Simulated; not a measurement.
# TeAs2: a trial structure relaxed, part 2 of 2

Aim: relax TeAs2 from this start, ZrH2 type (I4/mmm, No. 139), and see where it ends.

DFT PBE, scalar-relativistic, plane waves, PAW. Earlier steps stand in the parts before.

## 4. Relaxing cell and atoms


input.yaml

```yaml
crystal:
  lattice:
    - [-2.83386044, 2.83386044, 2.5213480654]
    - [2.83386044, -2.83386044, 2.5213480654]
    - [2.83386044, 2.83386044, -2.5213480654]
  atoms:
    - { symbol: Te, position: [0.0, 0.0, 0.0] }
    - { symbol: As, position: [0.75, 0.25, 0.5] }
    - { symbol: As, position: [0.25, 0.75, 0.5] }
basis:
  ecutwfc: 420
kpoints:
  mp_grid: { grid: [12, 12, 12] }
hamiltonian:
  xc: pbe
scf:
  occupations: { method: gaussian, width: 0.1 }
output:
  forces: true
  stress: true
  eigenvalues: true
  write_density: true
  write_potential: true
  elf: true
  volumetric_format: npy
relax:
  adjacent_minimum: "off"
  f_tol: 0.01
  max_steps: 80
  cell: { stress_tol: 0.05 }
```

Started as:

```
dft run input.yaml --threads 1 --pin off --max-ram 2560MiB --backend cpu --events-out ev --progress --plain --runs-dir out
```

Output:

```text
Warning: RAYON_NUM_THREADS=1 ignored (pool sized by the plan → 1); use --threads N
Engine: dft, x86_64-unknown-linux-gnu
Pseudopotentials: kind: paw
Pseudopotential: Te, paw, valence charge 16, recommended cutoff 420 eV (normal), Te.paw
Pseudopotential: As, paw, valence charge 15, recommended cutoff 420 eV (normal), As.paw
Functional definition: PBE
  parameter kappa = 0.804
  parameter beta = 0.06672455060314922
  exchange = pbe_x(kappa = kappa, mu = beta*pi^2/3)
  correlation = pbe_c(beta = beta)
Crystal: 3 atoms, lattice volume = 80.993 Å³
Basis set: ecut = 420 eV, 1577 PW (Γ), exchange–correlation on 64×64×64 points (8 copies of the dense FFT grid, shifted against one another)
Bands: 28, of which v1, the nominal top of the filled ones, is band 23 counted from 1 (22 counted from 0)
Symmetry: 16 space group operations
Space group: I4/mmm (ITA 139), of the structure as read, at distance tolerance 4.3e-5 Å
k-points: 163 of 1728
Non-local potential: Te, projectors of the file, l = 0: 2, l = 1: 2, l = 2: 2, l = 3: 2
Non-local potential: As, projectors of the file, l = 0: 2, l = 1: 2, l = 2: 3, l = 3: 1
PAW form: soft (Blöchl's): semilocal exchange-correlation on the pseudo side does not see the compensation charge
PAW one-centre angular grid: Te, 590 points (default); XC on 64 Gauss nodes
PAW one-centre angular grid: As, 590 points (default); XC on 64 Gauss nodes
Initial density: superposition of atomic densities (neutral atoms: chi_scale 0, normalization atom), corrected by the library's trained network
Initial wavefunctions: pseudopotential atomic-orbital guess
Functional: x = pbe(κ = 0.804, μ = 0.2195149727645171), c = pbe(β = 0.06672455060314922)
SCF iter   1: F=—  HF=-16690.821285 eV  |F-HF|=—  |Δ(HF+E_count)|=         —  Δρ=2.34e-3  dr2=6.36e-3  ethr=1.77e-3  ⟨swp⟩=6.1  Hψ=19716  notcnv=0
preconditioner: auto → LDOS  [metal: Δε(μ)=0.007 eV  Ē_g=8.795 eV  σ=0.100 eV  W_gap=0.04  n_scr=16 (ndim 8)  ℏωp=16.5 eV  f_vac=0.060  D(μ)=2.57/eV (n_scr^D=16)  β→1.0]
SCF iter   2: F=—  HF=-16690.820437 eV  |F-HF|=—  |Δ(HF+E_count)|=   8.49e-4  Δρ=5.33e-4  dr2=2.53e-4  ethr=1.38e-5  ⟨swp⟩=2.6  Hψ=8911  notcnv=0  defer=5
SCF iter   3: F=—  HF=-16690.820516 eV  |F-HF|=—  |Δ(HF+E_count)|=   7.92e-5  Δρ=2.53e-4  dr2=8.17e-5  ethr=5.49e-7  ⟨swp⟩=2.0  Hψ=7441  notcnv=0  defer=5
SCF iter   4: F=—  HF=-16690.820384 eV  |F-HF|=—  |Δ(HF+E_count)|=   1.32e-4  Δρ=5.69e-5  dr2=3.05e-6  ethr=1.78e-7  ⟨swp⟩=2.0  Hψ=7437  notcnv=0  defer=5
SCF iter   5: F=—  HF=-16690.820383 eV  |F-HF|=—  |Δ(HF+E_count)|=   1.65e-6  Δρ=1.22e-5  dr2=1.42e-7  ethr=6.62e-9  ⟨swp⟩=2.0  Hψ=5809  notcnv=0  defer=5
SCF iter   6: F=-16690.820383 eV  HF=-16690.820383 eV  |F-HF|=6.16e-9  |Δ(HF+E_count)|=   8.04e-8  Δρ=3.34e-6  dr2=1.14e-8  ethr=2.17e-10  ⟨swp⟩=11.6  Hψ=31338  notcnv=0
SCF 1 converged in 6 iterations: F = -16690.820383 eV  dr2 = 1.14e-8
relax step   1: F+E_penalty+E_count = -16690.82038268 eV  Δ(F+E_penalty+E_count) = +0.000e0 eV  max|allowed force component| = 3.180e-18 eV/Å  Δτ_max = 0.0000 Å  P = +0.550 GPa  Ω = 80.993 Å³  (6 SCF iters, dr2 threshold 1.00e-7 eV, accepted)
Crystal: 3 atoms, lattice volume = 80.933 Å³
Basis set: ecut = 420 eV, 1609 PW (Γ), exchange–correlation on 64×64×64 points (8 copies of the dense FFT grid, shifted against one another)
Initial density: handed on by an earlier stage of this run
Initial wavefunctions: those handed on with the density
iter 1 solved again at ethr=1.84e-6 eV; its pass at ethr=3.10e-3 eV (dr2=8.45e-4 eV) is discarded
SCF iter   1: F=—  HF=-16690.839560 eV  |F-HF|=—  |Δ(HF+E_count)|=         —  Δρ=1.02e-3  dr2=8.97e-4  ethr=1.84e-6  ⟨swp⟩=1.3  Hψ=26949  notcnv=0
preconditioner: auto → LDOS  [metal: Δε(μ)=0.010 eV  Ē_g=8.762 eV  σ=0.100 eV  W_gap=0.06  n_scr=18 (ndim 8)  ℏωp=16.5 eV  f_vac=0.060  D(μ)=2.58/eV (n_scr^D=16)  β→1.0]
SCF iter   2: F=—  HF=-16690.839303 eV  |F-HF|=—  |Δ(HF+E_count)|=   2.57e-4  Δρ=2.57e-4  dr2=4.19e-5  ethr=1.84e-6  ⟨swp⟩=2.0  Hψ=5861  notcnv=0
SCF iter   3: F=—  HF=-16690.839316 eV  |F-HF|=—  |Δ(HF+E_count)|=   1.27e-5  Δρ=5.10e-5  dr2=1.91e-6  ethr=9.12e-8  ⟨swp⟩=2.0  Hψ=7514  notcnv=0
SCF iter   4: F=—  HF=-16690.839316 eV  |F-HF|=—  |Δ(HF+E_count)|=   8.05e-8  Δρ=2.36e-5  dr2=6.49e-7  ethr=6.52e-10  ⟨swp⟩=11.3  Hψ=41379  notcnv=0
SCF iter   5: F=-16690.839315 eV  HF=-16690.839315 eV  |F-HF|=2.33e-7  |Δ(HF+E_count)|=   5.49e-7  Δρ=9.72e-6  dr2=1.20e-7  ethr=6.52e-10  ⟨swp⟩=9.9  Hψ=32539  notcnv=0
the search or the solves at the SCF's close seem to have found levels that the self-consistency loop had missed (the run counts 1). By its estimate they hold under 1e-12 electrons; where the run keeps them, the occupations were computed again with them
SCF 2 converged in 5 iterations: F = -16690.839315 eV  dr2 = 1.20e-7
relax step   2: F+E_penalty+E_count = -16690.83931526 eV  Δ(F+E_penalty+E_count) = -1.893e-2 eV  max|allowed force component| = 2.891e-18 eV/Å  Δτ_max = 0.0000 Å  P = +0.121 GPa  Ω = 80.933 Å³  energy of the carried Pulay correction = +2.294e-5 eV  (5 SCF iters, dr2 threshold 3.00e-7 eV, accepted)
Crystal: 3 atoms, lattice volume = 80.838 Å³
iter 1 solved again at ethr=1.30e-7 eV; its pass at ethr=3.10e-3 eV (dr2=5.99e-5 eV) is discarded
SCF iter   1: F=—  HF=-16690.840691 eV  |F-HF|=—  |Δ(HF+E_count)|=         —  Δρ=3.16e-4  dr2=8.98e-5  ethr=1.30e-7  ⟨swp⟩=3.0  Hψ=26411  notcnv=0
preconditioner: auto → LDOS  [metal: Δε(μ)=0.011 eV  Ē_g=8.757 eV  σ=0.100 eV  W_gap=0.06  n_scr=18 (ndim 8)  ℏωp=16.5 eV  f_vac=0.061  D(μ)=2.62/eV (n_scr^D=16)  β→1.0]
SCF iter   2: F=—  HF=-16690.840668 eV  |F-HF|=—  |Δ(HF+E_count)|=   2.30e-5  Δρ=7.70e-5  dr2=4.21e-6  ethr=1.30e-7  ⟨swp⟩=2.0  Hψ=5883  notcnv=0
SCF iter   3: F=-16690.840670 eV  HF=-16690.840670 eV  |F-HF|=4.97e-8  |Δ(HF+E_count)|=   1.37e-6  Δρ=1.51e-5  dr2=2.54e-7  ethr=6.52e-10  ⟨swp⟩=11.7  Hψ=34994  notcnv=0
SCF 3 converged in 3 iterations: F = -16690.840670 eV  dr2 = 2.54e-7
  Residual-converged pass: ⟨swp⟩=1.0  Hψ=5221  notcnv=0  max |occ|·‖R‖ = 7.1e-9 eV (tolerance 1.0e-8 eV)  dr2=2.54e-7  dr2_onsite=2.96e-9  max |Δocc| = 9.2e-11
relax step   3: F+E_penalty+E_count = -16690.84066953 eV  Δ(F+E_penalty+E_count) = -1.354e-3 eV  max|allowed force component| = 8.095e-18 eV/Å  Δτ_max = 0.0000 Å  P = +0.058 GPa  Ω = 80.838 Å³  energy of the carried Pulay correction = +4.094e-5 eV  (3 SCF iters, dr2 threshold 3.00e-7 eV, accepted)
Crystal: 3 atoms, lattice volume = 80.959 Å³
iter 1 solved again at ethr=8.92e-9 eV; its pass at ethr=3.10e-3 eV (dr2=4.10e-6 eV) is discarded
SCF iter   1: F=—  HF=-16690.840675 eV  |F-HF|=—  |Δ(HF+E_count)|=         —  Δρ=4.89e-5  dr2=3.65e-6  ethr=8.92e-9  ⟨swp⟩=3.2  Hψ=24016  notcnv=0
preconditioner: auto → LDOS  [metal: Δε(μ)=0.011 eV  Ē_g=8.750 eV  σ=0.100 eV  W_gap=0.06  n_scr=18 (ndim 8)  ℏωp=16.5 eV  f_vac=0.062  D(μ)=2.62/eV (n_scr^D=16)  β→1.0]
SCF iter   2: F=—  HF=-16690.840673 eV  |F-HF|=—  |Δ(HF+E_count)|=   1.94e-6  Δρ=1.56e-5  dr2=1.58e-7  ethr=7.93e-9  ⟨swp⟩=2.8  Hψ=7187  notcnv=0
SCF iter   3: F=—  HF=-16690.840673 eV  |F-HF|=—  |Δ(HF+E_count)|=   8.34e-8  Δρ=5.86e-6  dr2=5.96e-8  ethr=7.70e-11  ⟨swp⟩=9.6  Hψ=32687  notcnv=0
SCF iter   4: F=-16690.840673 eV  HF=-16690.840673 eV  |F-HF|=3.06e-10  |Δ(HF+E_count)|=   6.23e-8  Δρ=1.87e-6  dr2=3.00e-9  ethr=7.70e-11  ⟨swp⟩=8.2  Hψ=28361  notcnv=0
SCF 4 converged in 4 iterations: F = -16690.840673 eV  dr2 = 3.00e-9
relax step   4: F+E_penalty+E_count = -16690.84067298 eV  Δ(F+E_penalty+E_count) = -3.449e-6 eV  max|allowed force component| = 2.024e-18 eV/Å  Δτ_max = 0.0000 Å  P = -0.034 GPa  Ω = 80.959 Å³  energy of the carried Pulay correction = +2.476e-5 eV  (4 SCF iters, dr2 threshold 3.54e-8 eV, accepted)
Initial wavefunctions: pseudopotential atomic-orbital guess (no wavefunctions were taken with the density)
iter 1 solved again at ethr=4.34e-8 eV; its pass at ethr=3.10e-3 eV (dr2=2.00e-5 eV) is discarded
SCF iter   1: F=—  HF=-16690.840404 eV  |F-HF|=—  |Δ(HF+E_count)|=         —  Δρ=1.09e-4  dr2=2.20e-7  ethr=4.34e-8  ⟨swp⟩=3.1  Hψ=30503  notcnv=0
preconditioner: auto → LDOS  [metal: Δε(μ)=0.011 eV  Ē_g=8.750 eV  σ=0.100 eV  W_gap=0.06  n_scr=18 (ndim 8)  ℏωp=16.5 eV  f_vac=0.062  D(μ)=2.61/eV (n_scr^D=16)  β→1.0]
SCF iter   2: F=—  HF=-16690.840659 eV  |F-HF|=—  |Δ(HF+E_count)|=   2.55e-4  Δρ=2.15e-6  dr2=6.40e-9  ethr=4.78e-10  ⟨swp⟩=3.3  Hψ=8624  notcnv=0
SCF iter   3: F=—  HF=-16690.840659 eV  |F-HF|=—  |Δ(HF+E_count)|=   2.22e-8  Δρ=9.17e-7  dr2=6.43e-10  ethr=1.39e-11  ⟨swp⟩=2.1  Hψ=7545  notcnv=0
SCF iter   4: F=—  HF=-16690.840659 eV  |F-HF|=—  |Δ(HF+E_count)|=  3.02e-10  Δρ=3.37e-7  dr2=1.79e-10  ethr=1.40e-12  ⟨swp⟩=2.0  Hψ=7523  notcnv=0
SCF iter   5: F=-16690.840659 eV  HF=-16690.840659 eV  |F-HF|=4.37e-11  |Δ(HF+E_count)|=  3.27e-11  Δρ=1.36e-7  dr2=2.62e-11  ethr=1.00e-12  ⟨swp⟩=5.7  Hψ=21617  notcnv=0
SCF 5 converged in 5 iterations: F = -16690.840659 eV  dr2 = 2.62e-11
relax step   5: F+E_penalty+E_count = -16690.84065912 eV  Δ(F+E_penalty+E_count) = +1.386e-5 eV  max|allowed force component| = 5.204e-18 eV/Å  Δτ_max = 0.0000 Å  P = -0.034 GPa  Ω = 80.959 Å³  stress off target by 3.41e-2 GPa  SCF on the basis re-selected at this cell (its energy is not comparable with the rows above)  (5 SCF iters)
basis re-selected at this cell: Δ(F+E_penalty+E_count) = +1.386e-5 eV, ΔP = -0.000 GPa vs the last step (what re-selecting the basis moved, of the pressure what is left beyond the Pulay correction that the steps carried, after the strain that the cell walked since its last selection, with what the two solves' SCF thresholds leave and, on support functions, any second-order correction that the steps lacked; it is no measure of the basis error at this ecutwfc). This SCF's stress stands 3.41e-2 GPa from its target on what of the cell is left free (relax.cell.stress_tol is 5.00e-2 GPa) and its largest allowed force component is 5.20e-18 eV/Å (relax.f_tol is 1.00e-2 eV/Å): within both
SCF converged after 5 iterations
Free energy (F): -16690.840659 eV
Harris-Foulkes:  -16690.840659 eV  (|F-HF|=4.37e-11)
Internal energy: -16690.827586 eV  (E = F + TS)
E sigma→0 (E₀):  -16690.834123 eV
Entropy (-TS):   -0.013073 eV (-4.358 meV/atom)
Fermi energy:    8.943989 eV
--- Per-component energies (eV) ---
  E_band       = -773.445787
  E_kinetic    = 383.050654
  E_local      = -4936.851293  (includes V_loc(G=0)·N_el)
  E_nonlocal   = -1652.754464
  E_hartree    = 2802.819934
  E_xc         = -281.519133
  E_vxc        = -260.805018  (∫ρ·V_xc dr)
  E_paw        = -8330.087045  (= ΣΔE_a)
  E_vpaw       = 88.274338  (= ΣTr[D̂ρ^β])
  E_aug_tail   = -0.000161  (compensation charges beyond the density's cutoff)
  E_ewald      = -4675.486079
  E_smearing   = -0.013073  (= −TS)
  E_closure    = 0.000000  (closes the sum)
  Σ components = -16690.840659   (vs F -16690.840659, Δ=0.00e0)
--- Forces (eV/Å), atoms counted from 1 ---
  atom   1  Te    -0.00000000     0.00000000    -0.00000000
  atom   2  As     0.00000000     0.00000000     0.00000000
  atom   3  As     0.00000000     0.00000000     0.00000000
  max |Σ_I F_I| component: 1.56e-17 eV/Å
--- Stress (GPa, compression-positive) ---
       -0.034044       0.000000       0.000000
        0.000000      -0.034044      -0.000000
        0.000000      -0.000000      -0.034070
  P = ⅓ Tr σ = -0.0341 GPa (-0.341 kbar)
--- Band table (eV; the first three rows and the last of 163) ---
  k-point 0: bands = ["-28.5336", "-28.5330", "-28.4990", "-28.4990", "-28.4946", "-27.0389", "-26.9762", "-26.9762", "-26.9405", "-26.9391", "-26.9356", "-26.9339", "-26.9282", "-26.9282", "-26.8908", "-5.0402", "-0.0975", "1.1758", "4.1741", "5.1229", "5.1229", "7.2762", "8.3721", "8.3721", "9.9705", "9.9705", "12.2742", "13.6609"]
  k-point 1: bands = ["-28.5336", "-28.5329", "-28.4990", "-28.4990", "-28.4946", "-27.0389", "-26.9762", "-26.9762", "-26.9404", "-26.9392", "-26.9355", "-26.9340", "-26.9282", "-26.9282", "-26.8909", "-4.9883", "-0.2515", "1.1476", "4.0559", "5.2355", "5.2818", "6.9644", "8.4952", "8.7857", "9.7674", "9.9729", "12.4940", "13.8911"]
  k-point 2: bands = ["-28.5336", "-28.5329", "-28.4990", "-28.4989", "-28.4946", "-27.0388", "-26.9762", "-26.9760", "-26.9403", "-26.9394", "-26.9354", "-26.9341", "-26.9282", "-26.9282", "-26.8909", "-4.8341", "-0.6618", "1.0731", "3.8254", "5.5296", "5.6393", "6.4827", "8.8463", "9.3292", "9.5657", "9.9299", "13.0270", "14.3069"]
  k-point 162: bands = ["-28.5335", "-28.5324", "-28.4986", "-28.4986", "-28.4947", "-27.0383", "-26.9758", "-26.9758", "-26.9407", "-26.9386", "-26.9357", "-26.9349", "-26.9283", "-26.9283", "-26.8916", "-3.0686", "-2.3831", "0.1199", "3.1510", "3.1510", "4.1785", "8.4310", "10.3161", "10.3161", "12.0505", "12.0505", "13.9273", "16.8824"]
--- Relaxed structure (4 steps of the walk, 4 accepted, 1 SCFs on fresh bases) ---
  F+E_penalty+E_count = -16690.84065912 eV   max|allowed force component| = 5.204e-18 eV/Å   (the final SCF, on the basis selected at the relaxed cell)
  cell:  # Å, volume = 80.9594 Å³
    - [-2.8003400457489853, 2.8003400457489853, 2.580987346443333]
    - [2.8003400457489853, -2.8003400457489853, 2.580987346443333]
    - [2.8003400457489853, 2.8003400457489853, -2.580987346443333]
  atoms:
    - { symbol: Te, position: [9.302778085442584e-37, 3.207923203077418e-35, 3.539653888889763e-35] }
    - { symbol: As, position: [0.75, 0.25000000000000006, 0.5] }
    - { symbol: As, position: [0.25000000000000006, 0.75, 0.5] }
```

Wall time 51 s (1 thread of Intel Xeon 6975P-C (Granite Rapids), shared host); peak memory 0.62 GiB.

The steps of the relaxation:

| step | energy from step 1 (eV/cell) | largest force component (eV/Å) | pressure (GPa) | volume (Å³) |
| --- | --- | --- | --- | --- |
| 1 | 0.0000 | 0.0000 | 0.55 | 80.99 |
| 2 | -0.0189 | 0.0000 | 0.12 | 80.93 |
| 3 | -0.0203 | 0.0000 | 0.06 | 80.84 |
| 4 | -0.0203 | 0.0000 | -0.03 | 80.96 |
| 5 | -0.0203 | 0.0000 | -0.03 | 80.96 |

Step 1 is the start. Step 5 repeats the geometry before it on a plane-wave basis chosen anew for that cell, so its energy need not be comparable with the rows above.

Lengths and angles in the start's conventional setting:

|  | before | after | change |
| --- | --- | --- | --- |
| a (Å) | 5.668 | 5.601 | -1.2 % |
| b (Å) | 5.668 | 5.601 | -1.2 % |
| c (Å) | 5.043 | 5.162 | +2.4 % |
| volume (Å³/atom) | 27.00 | 26.99 | 0.0 % |
| shortest distance (Å) | 2.521 | 2.581 | +2.4 % |
| space group (0.01 Å) | I4/mmm | I4/mmm | same |

The run keeps the 16 symmetry operations of the start, so it could not have lowered the symmetry.

Axes a, b and c in the maps are those of this run's conventional cell (a, b, c = 5.601, 5.601, 5.162 Å).

Density in a lattice plane of the grid's cell (edges 5.60 and 5.16 Å, at 0.000 of the third edge), which holds Te and As.

Ten even steps from '0' (0.01 e/Å³) to '9' (28.30 e/Å³):
```
431000000000000000000013
110000000000000000000001
000000000012321000000000
000000000026962000000000
000000000026962000000000
000000000012321000000000
000000000000000000000000
000000000000000000000000
000000000000000000000000
000000000000000000000000
000000000000000000000000
000000000012321000000000
000000000026962000000000
000000000026962000000000
000000000012321000000000
110000000000000000000001
431000000000000000000013
642000000000000000000024
```
Columns run along the first of these edges and rows up along the second, over one cell in 24 and 18 even steps from the bottom left corner. Atoms in the plane (fractional): Te at (0.00, 0.00), As at (0.50, 0.75), As at (0.50, 0.25).

ELF in the same plane.

Values, 12 rows by 12 columns:
```
0.07 0.29 0.51 0.38 0.42 0.58 0.61 0.58 0.42 0.38 0.51 0.28
0.48 0.53 0.55 0.41 0.61 0.55 0.35 0.55 0.61 0.41 0.55 0.53
0.61 0.58 0.40 0.46 0.66 0.40 0.36 0.40 0.66 0.46 0.40 0.58
0.34 0.26 0.18 0.43 0.65 0.55 0.35 0.55 0.65 0.43 0.18 0.26
0.05 0.04 0.07 0.26 0.53 0.60 0.61 0.60 0.53 0.26 0.07 0.04
0.01 0.01 0.03 0.15 0.34 0.50 0.55 0.50 0.34 0.15 0.03 0.01
0.05 0.04 0.07 0.26 0.53 0.60 0.61 0.60 0.53 0.26 0.07 0.04
0.34 0.26 0.18 0.43 0.65 0.55 0.35 0.55 0.65 0.43 0.18 0.26
0.61 0.58 0.40 0.46 0.66 0.40 0.36 0.40 0.66 0.46 0.40 0.58
0.48 0.53 0.55 0.41 0.61 0.55 0.35 0.55 0.61 0.41 0.55 0.53
0.07 0.28 0.51 0.38 0.42 0.58 0.61 0.58 0.42 0.38 0.51 0.29
0.42 0.11 0.48 0.39 0.25 0.45 0.55 0.45 0.25 0.39 0.48 0.11
```
Columns run along the first of these edges and rows up along the second, over one cell in 12 and 12 even steps from the bottom left corner. Atoms in the plane (fractional): Te at (0.00, 0.00), As at (0.50, 0.75), As at (0.50, 0.25).

Both are smooth fields of the valence electrons: close to the nuclei they are not physical.

The highest ELF values outside the cores: 0.67 in the shell around As, 0.8 Å from As; 0.62 beside Te, off the lines to its neighbours, 1.4 Å from Te.

## 5. Results

What follows sums up all 2 parts. Changes of volume or cell count from the first structure of part 1.

Formation energies count from the elements, computed with the same settings in runs not shown here.

| quantity | value |
| --- | --- |
| cell (conventional) | a = 5.601 Å, b = 5.601 Å, c = 5.162 Å, α = 90.00°, β = 90.00°, γ = 90.00° |
| space group | I4/mmm (No. 139) |
| volume | 26.99 Å³/atom |
| gap on the mesh | none (metal) |
| formation energy from the elements | +0.465 eV/atom |

The space group stayed I4/mmm, and from the first guess the volume went from 24.46 to 26.99 Å³/atom. The formation energy of +0.47 eV/atom is positive, so the elements lie lower than this structure; another structure of the compound can lie lower. Spin-orbit coupling is left out for Te.
